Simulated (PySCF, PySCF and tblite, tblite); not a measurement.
# C7H18O3Si: conformers and averaged spectra

Which conformers does C7H18O3Si (`CCO[Si](C)(OCC)OCC`) populate, and what do their averaged NMR parameters look like?

Programs: PySCF 2.14.0 with density-fitted response routines of our own, and tblite 0.8.0. All values are computed, except where a source is named. Atoms count from 0 throughout.

### Step 1. The starting structure

29 atoms, charge 0, multiplicity 1; geometry from: MMFF94s geometry.

Bonds of the start (Å): C0–C1 1.53, C0–H11 1.09, C0–H12 1.09, C0–H13 1.10, C10–H26 1.10, C10–H27 1.09, C10–H28 1.10, C1–H14 1.10, C1–H15 1.08, C1–O2 1.42, C4–H16 1.09, C4–H17 1.10, C4–H18 1.10, C6–C7 1.51, C6–H19 1.10, C6–H20 1.09, C7–H21 1.10, C7–H22 1.09, C7–H23 1.09, C9–C10 1.52, C9–H24 1.09, C9–H25 1.10, O2–Si3 1.68, O5–C6 1.41 and more.

### Step 2. GFN2-xTB relaxation, conformer 1

Job settings and geometry (Å):

```
{"job": {"xc": "GFN2-xTB", "basis": "xTB", "kind": "relax"}, "charge": 0, "multiplicity": 1}
C      2.777800    -2.594100    -1.254900
C      1.461500    -2.012500    -0.736400
O      1.707700    -0.674100    -0.335500
Si     0.467200     0.216000     0.356700
C      0.368300    -0.164800     2.203300
O     -0.962200    -0.135300    -0.436200
C     -1.907700    -1.011300     0.146000
C     -3.028200    -1.217900    -0.842800
O      0.816800     1.822600     0.135900
C     -0.260900     2.762200     0.122600
C      0.333300     4.155500     0.013200
H      2.634600    -3.633800    -1.566000
H      3.542900    -2.547900    -0.475300
H      3.134900    -2.008100    -2.109600
H      1.127500    -2.605700     0.132100
H      0.705100    -2.061400    -1.505200
H     -0.431900     0.414800     2.671000
H      0.177900    -1.231300     2.372300
H      1.308800     0.101400     2.697300
H     -2.312100    -0.574700     1.074300
H     -1.455000    -1.977300     0.388200
H     -2.650600    -1.647500    -1.777600
H     -3.790800    -1.884500    -0.427000
H     -3.510000    -0.274100    -1.104700
H     -0.906400     2.589400    -0.743000
H     -0.860600     2.690700     1.043700
H      1.001200     4.361700     0.863500
H     -0.452000     4.916700    -0.000400
H      0.942500     4.253500    -0.894600
```

On the command line:

```sh
OMP_NUM_THREADS=1 python ens_run.py task.json out
```

The driver reads the study from task.json and runs its stages one after another.

Output:

```text
step      E/eV     max force
  0   -1039.88324    1.458
  1   -1039.99268    0.690
  2   -1040.02416    0.324
  3   -1040.03427    0.282
  4   -1040.04107    0.212
  5   -1040.04472    0.194
  6   -1040.05142    0.182
  7   -1040.05804    0.235
  8   -1040.06492    0.187
  9   -1040.07075    0.163
 10   -1040.07609    0.132
 11   -1040.08056    0.144
 12   -1040.08400    0.106
 13   -1040.08636    0.084
 14   -1040.08818    0.086
 15   -1040.09001    0.108
 16   -1040.09213    0.112
 17   -1040.09464    0.124
 18   -1040.09750    0.112
 19   -1040.10047    0.115
 20   -1040.10323    0.111
 21   -1040.10568    0.101
 22   -1040.10798    0.111
 23   -1040.11035    0.110
 24   -1040.11294    0.126
 25   -1040.11579    0.117
 26   -1040.11892    0.119
 27   -1040.12246    0.134
 28   -1040.12667    0.194
 29   -1040.13177    0.210
 30   -1040.13771    0.159
 31   -1040.14282    0.105
 32   -1040.14502    0.068
 33   -1040.14588    0.053
 34   -1040.14678    0.062
 35   -1040.14775    0.071
 36   -1040.14889    0.078
 37   -1040.15016    0.068
 38   -1040.15159    0.076
 39   -1040.15305    0.078
 40   -1040.15433    0.072
 41   -1040.15524    0.052
 42   -1040.15592    0.053
 43   -1040.15650    0.052
 44   -1040.15717    0.063
 45   -1040.15791    0.057
 46   -1040.15862    0.057
 47   -1040.15916    0.047
 48   -1040.15960    0.044
 49   -1040.16009    0.052
 50   -1040.16073    0.059
 51   -1040.16137    0.049
 52   -1040.16183    0.041
 53   -1040.16215    0.039
 54   -1040.16215    0.039
 55   -1040.16232    0.035
 56   -1040.16304    0.035
 57   -1040.16322    0.036
 58   -1040.16378    0.032
 59   -1040.16412    0.036
 60   -1040.16463    0.042
 61   -1040.16512    0.046
 62   -1040.16559    0.042
 63   -1040.16592    0.040
 64   -1040.16620    0.038
 65   -1040.16659    0.045
 66   -1040.16715    0.061
 67   -1040.16781    0.058
 68   -1040.16842    0.058
 69   -1040.16899    0.062
 70   -1040.16959    0.061
 71   -1040.17023    0.056
 72   -1040.17080    0.045
 73   -1040.17127    0.042
 74   -1040.17177    0.057
 75   -1040.17239    0.058
 76   -1040.17305    0.058
 77   -1040.17362    0.046
 78   -1040.17413    0.045
 79   -1040.17470    0.048
 80   -1040.17537    0.046
 81   -1040.17596    0.049
 82   -1040.17641    0.048
 83   -1040.17679    0.043
 84   -1040.17721    0.042
 85   -1040.17764    0.038
 86   -1040.17802    0.036
 87   -1040.17836    0.039
 88   -1040.17871    0.041
 89   -1040.17908    0.053
 90   -1040.17939    0.048
 91   -1040.17961    0.035
 92   -1040.17982    0.037
 93   -1040.18003    0.027
 94   -1040.18025    0.024
 95   -1040.18038    0.022
 96   -1040.18054    0.024
 97   -1040.18070    0.026
 98   -1040.18086    0.023
 99   -1040.18100    0.025
100   -1040.18113    0.030
101   -1040.18125    0.028
102   -1040.18139    0.024
103   -1040.18155    0.025
104   -1040.18173    0.030
105   -1040.18191    0.029
106   -1040.18206    0.025
107   -1040.18217    0.022
108   -1040.18229    0.024
109   -1040.18248    0.031
110   -1040.18276    0.037
111   -1040.18314    0.038
112   -1040.18356    0.045
113   -1040.18402    0.048
114   -1040.18452    0.044
115   -1040.18496    0.044
116   -1040.18527    0.035
117   -1040.18549    0.028
118   -1040.18564    0.033
119   -1040.18581    0.031
120   -1040.18599    0.022
121   -1040.18615    0.028
122   -1040.18640    0.030
123   -1040.18665    0.030
124   -1040.18693    0.032
125   -1040.18718    0.029
126   -1040.18740    0.026
127   -1040.18757    0.024
128   -1040.18770    0.021
129   -1040.18780    0.018
130   -1040.18787    0.017
131   -1040.18793    0.019
132   -1040.18799    0.018
133   -1040.18806    0.017
134   -1040.18815    0.018
135   -1040.18824    0.020
136   -1040.18832    0.017
137   -1040.18840    0.019
138   -1040.18850    0.017
139   -1040.18860    0.023
140   -1040.18873    0.028
141   -1040.18891    0.029
142   -1040.18911    0.030
143   -1040.18931    0.023
144   -1040.18947    0.020
145   -1040.18958    0.022
146   -1040.18965    0.019
147   -1040.18972    0.013
148   -1040.18977    0.012
149   -1040.18980    0.014
150   -1040.18983    0.012
151   -1040.18986    0.010
152   -1040.18991    0.010
153   -1040.18993    0.010
154   -1040.18998    0.013
155   -1040.19002    0.016
156   -1040.19007    0.019
157   -1040.19013    0.020
158   -1040.19023    0.019
159   -1040.19034    0.018
160   -1040.19046    0.017
161   -1040.19055    0.018
162   -1040.19062    0.016
163   -1040.19068    0.018
164   -1040.19073    0.015
165   -1040.19079    0.013
166   -1040.19083    0.015
167   -1040.19089    0.016
168   -1040.19096    0.016
169   -1040.19105    0.015
170   -1040.19116    0.023
171   -1040.19127    0.025
172   -1040.19138    0.020
173   -1040.19149    0.022
174   -1040.19158    0.016
175   -1040.19166    0.016
176   -1040.19173    0.019
177   -1040.19180    0.026
178   -1040.19191    0.027
179   -1040.19205    0.027
180   -1040.19238    0.036
181   -1040.19253    0.034
182   -1040.19282    0.033
183   -1040.19313    0.034
184   -1040.19354    0.065
185   -1040.19403    0.052
186   -1040.19453    0.056
187   -1040.19524    0.046
188   -1040.19577    0.055
189   -1040.19669    0.086
190   -1040.19796    0.113
191   -1040.19919    0.081
192   -1040.20098    0.092
193   -1040.20209    0.113
194   -1040.20379    0.093
195   -1040.20558    0.122
196   -1040.20698    0.051
197   -1040.20762    0.050
198   -1040.20887    0.069
199   -1040.20951    0.060
200   -1040.21082    0.062
201   -1040.21168    0.118
202   -1040.21308    0.087
203   -1040.21539    0.067
204   -1040.21639    0.058
205   -1040.21735    0.088
206   -1040.21829    0.087
207   -1040.21914    0.063
208   -1040.22024    0.076
209   -1040.22082    0.054
210   -1040.22207    0.053
211   -1040.22316    0.063
212   -1040.22412    0.079
213   -1040.22467    0.073
214   -1040.22468    0.111
215   -1040.22618    0.047
216   -1040.22698    0.043
217   -1040.22875    0.056
218   -1040.22947    0.064
219   -1040.23022    0.073
220   -1040.23117    0.066
221   -1040.23249    0.081
222   -1040.23389    0.079
223   -1040.23525    0.071
224   -1040.23611    0.090
225   -1040.23718    0.062
226   -1040.23815    0.064
227   -1040.23905    0.050
228   -1040.23992    0.062
229   -1040.24086    0.065
230   -1040.24176    0.053
231   -1040.24263    0.067
232   -1040.24351    0.072
233   -1040.24446    0.061
234   -1040.24514    0.046
235   -1040.24548    0.038
236   -1040.24570    0.033
237   -1040.24590    0.032
238   -1040.24625    0.029
239   -1040.24645    0.032
240   -1040.24672    0.039
241   -1040.24699    0.042
242   -1040.24737    0.051
243   -1040.24786    0.066
244   -1040.24843    0.067
245   -1040.24906    0.050
246   -1040.24973    0.055
247   -1040.25039    0.062
248   -1040.25105    0.055
249   -1040.25180    0.057
250   -1040.25267    0.067
251   -1040.25407    0.108
252   -1040.25606    0.116
253   -1040.25827    0.115
254   -1040.26013    0.145
255   -1040.25777    0.236
256   -1040.26303    0.100
257   -1040.26446    0.094
258   -1040.26853    0.104
259   -1040.27079    0.092
260   -1040.27263    0.162
261   -1040.27492    0.111
262   -1040.27698    0.131
263   -1040.27994    0.093
264   -1040.28373    0.124
265   -1040.28638    0.077
266   -1040.28750    0.106
267   -1040.28882    0.073
268   -1040.28983    0.068
269   -1040.29188    0.096
270   -1040.29343    0.082
271   -1040.29467    0.069
272   -1040.29600    0.073
273   -1040.29719    0.067
274   -1040.29827    0.068
275   -1040.29918    0.053
276   -1040.29998    0.070
277   -1040.30083    0.059
278   -1040.30206    0.063
279   -1040.30298    0.065
280   -1040.30419    0.085
281   -1040.30535    0.097
282   -1040.30663    0.086
283   -1040.30794    0.068
284   -1040.30914    0.060
285   -1040.31000    0.061
286   -1040.31067    0.047
287   -1040.31132    0.049
288   -1040.31194    0.046
289   -1040.31250    0.053
290   -1040.31306    0.050
291   -1040.31373    0.041
292   -1040.31453    0.049
293   -1040.31537    0.059
294   -1040.31616    0.062
295   -1040.31704    0.075
296   -1040.31810    0.074
297   -1040.31921    0.068
298   -1040.32038    0.079
299   -1040.32160    0.095
300   -1040.32300    0.096
301   -1040.32442    0.078
302   -1040.32567    0.078
303   -1040.32671    0.071
304   -1040.32775    0.070
305   -1040.32886    0.065
306   -1040.33031    0.069
307   -1040.33113    0.068
308   -1040.33196    0.056
309   -1040.33259    0.061
310   -1040.33319    0.081
311   -1040.33375    0.063
312   -1040.33430    0.044
313   -1040.33490    0.051
314   -1040.33561    0.060
315   -1040.33650    0.090
316   -1040.33757    0.091
317   -1040.33849    0.112
318   -1040.33943    0.056
319   -1040.34017    0.041
320   -1040.34095    0.043
321   -1040.34131    0.044
322   -1040.34182    0.046
323   -1040.34213    0.048
324   -1040.34248    0.049
325   -1040.34286    0.040
326   -1040.34330    0.061
327   -1040.34379    0.049
328   -1040.34417    0.045
329   -1040.34449    0.037
330   -1040.34471    0.038
331   -1040.34489    0.023
332   -1040.34502    0.025
333   -1040.34518    0.024
334   -1040.34535    0.030
335   -1040.34552    0.026
336   -1040.34576    0.026
337   -1040.34607    0.035
338   -1040.34648    0.041
339   -1040.34703    0.057
340   -1040.34748    0.063
341   -1040.34833    0.061
342   -1040.34911    0.059
343   -1040.35037    0.066
344   -1040.35103    0.060
345   -1040.35215    0.060
346   -1040.35368    0.076
347   -1040.35421    0.073
348   -1040.35506    0.083
349   -1040.35631    0.081
350   -1040.35782    0.074
351   -1040.35962    0.075
352   -1040.36061    0.091
353   -1040.36197    0.082
354   -1040.36309    0.080
355   -1040.36399    0.071
356   -1040.36462    0.056
357   -1040.36551    0.048
358   -1040.36623    0.050
359   -1040.36679    0.051
360   -1040.36730    0.048
361   -1040.36785    0.052
362   -1040.36840    0.053
363   -1040.36899    0.051
364   -1040.36961    0.051
365   -1040.37025    0.053
366   -1040.37080    0.048
367   -1040.37149    0.046
368   -1040.37189    0.044
369   -1040.37220    0.035
370   -1040.37250    0.029
371   -1040.37280    0.030
372   -1040.37304    0.030
373   -1040.37322    0.029
374   -1040.37340    0.030
375   -1040.37358    0.028
376   -1040.37376    0.025
377   -1040.37394    0.030
378   -1040.37414    0.034
379   -1040.37433    0.032
380   -1040.37450    0.029
381   -1040.37463    0.020
382   -1040.37475    0.018
383   -1040.37488    0.020
384   -1040.37501    0.018
385   -1040.37514    0.018
386   -1040.37526    0.022
387   -1040.37540    0.022
388   -1040.37554    0.021
389   -1040.37570    0.023
390   -1040.37584    0.026
391   -1040.37598    0.026
392   -1040.37613    0.022
393   -1040.37628    0.024
394   -1040.37642    0.025
395   -1040.37656    0.024
396   -1040.37670    0.025
397   -1040.37684    0.016
398   -1040.37696    0.017
399   -1040.37706    0.020
400   -1040.37716    0.021
401   -1040.37726    0.022
402   -1040.37736    0.019
403   -1040.37745    0.020
404   -1040.37754    0.018
405   -1040.37763    0.024
406   -1040.37772    0.022
407   -1040.37779    0.016
408   -1040.37785    0.016
409   -1040.37790    0.014
410   -1040.37795    0.015
411   -1040.37801    0.014
412   -1040.37806    0.014
413   -1040.37811    0.016
414   -1040.37817    0.018
415   -1040.37823    0.015
416   -1040.37829    0.017
417   -1040.37833    0.013
418   -1040.37837    0.013
419   -1040.37841    0.015
420   -1040.37845    0.014
421   -1040.37848    0.014
422   -1040.37850    0.010
423   -1040.37852    0.009
424   -1040.37853    0.008
425   -1040.37854    0.006
426   -1040.37855    0.005
427   -1040.37855    0.006
428   -1040.37856    0.006
429   -1040.37857    0.006
430   -1040.37858    0.005
431   -1040.37859    0.006
432   -1040.37859    0.007
433   -1040.37860    0.008
434   -1040.37861    0.007
435   -1040.37862    0.006
436   -1040.37863    0.005
437   -1040.37864    0.007
438   -1040.37865    0.008
439   -1040.37868    0.010
440   -1040.37870    0.010
441   -1040.37874    0.012
442   -1040.37877    0.015
443   -1040.37882    0.017
444   -1040.37889    0.017
445   -1040.37896    0.015
446   -1040.37903    0.014
447   -1040.37908    0.014
448   -1040.37913    0.011
449   -1040.37917    0.011
450   -1040.37921    0.011
451   -1040.37925    0.015
452   -1040.37929    0.017
453   -1040.37933    0.015
454   -1040.37938    0.014
455   -1040.37943    0.012
456   -1040.37945    0.011
457   -1040.37948    0.008
458   -1040.37950    0.008
459   -1040.37951    0.007
460   -1040.37953    0.007
461   -1040.37954    0.008
462   -1040.37956    0.009
463   -1040.37958    0.008
464   -1040.37959    0.008
465   -1040.37961    0.010
466   -1040.37962    0.007
467   -1040.37963    0.007
468   -1040.37964    0.007
469   -1040.37965    0.006
470   -1040.37966    0.006
471   -1040.37967    0.007
472   -1040.37967    0.006
473   -1040.37968    0.005
474   -1040.37968    0.004
475   -1040.37969    0.005
476   -1040.37969    0.006
477   -1040.37970    0.005
478   -1040.37970    0.004
479   -1040.37971    0.004
```

Run time: 5.3 s. Hardware: 1 thread of Intel Xeon 6975P-C, shared host.

Gain 0.496 eV; displacement 1.56 Å root mean square.

(Part 1 of 4 ends here.)
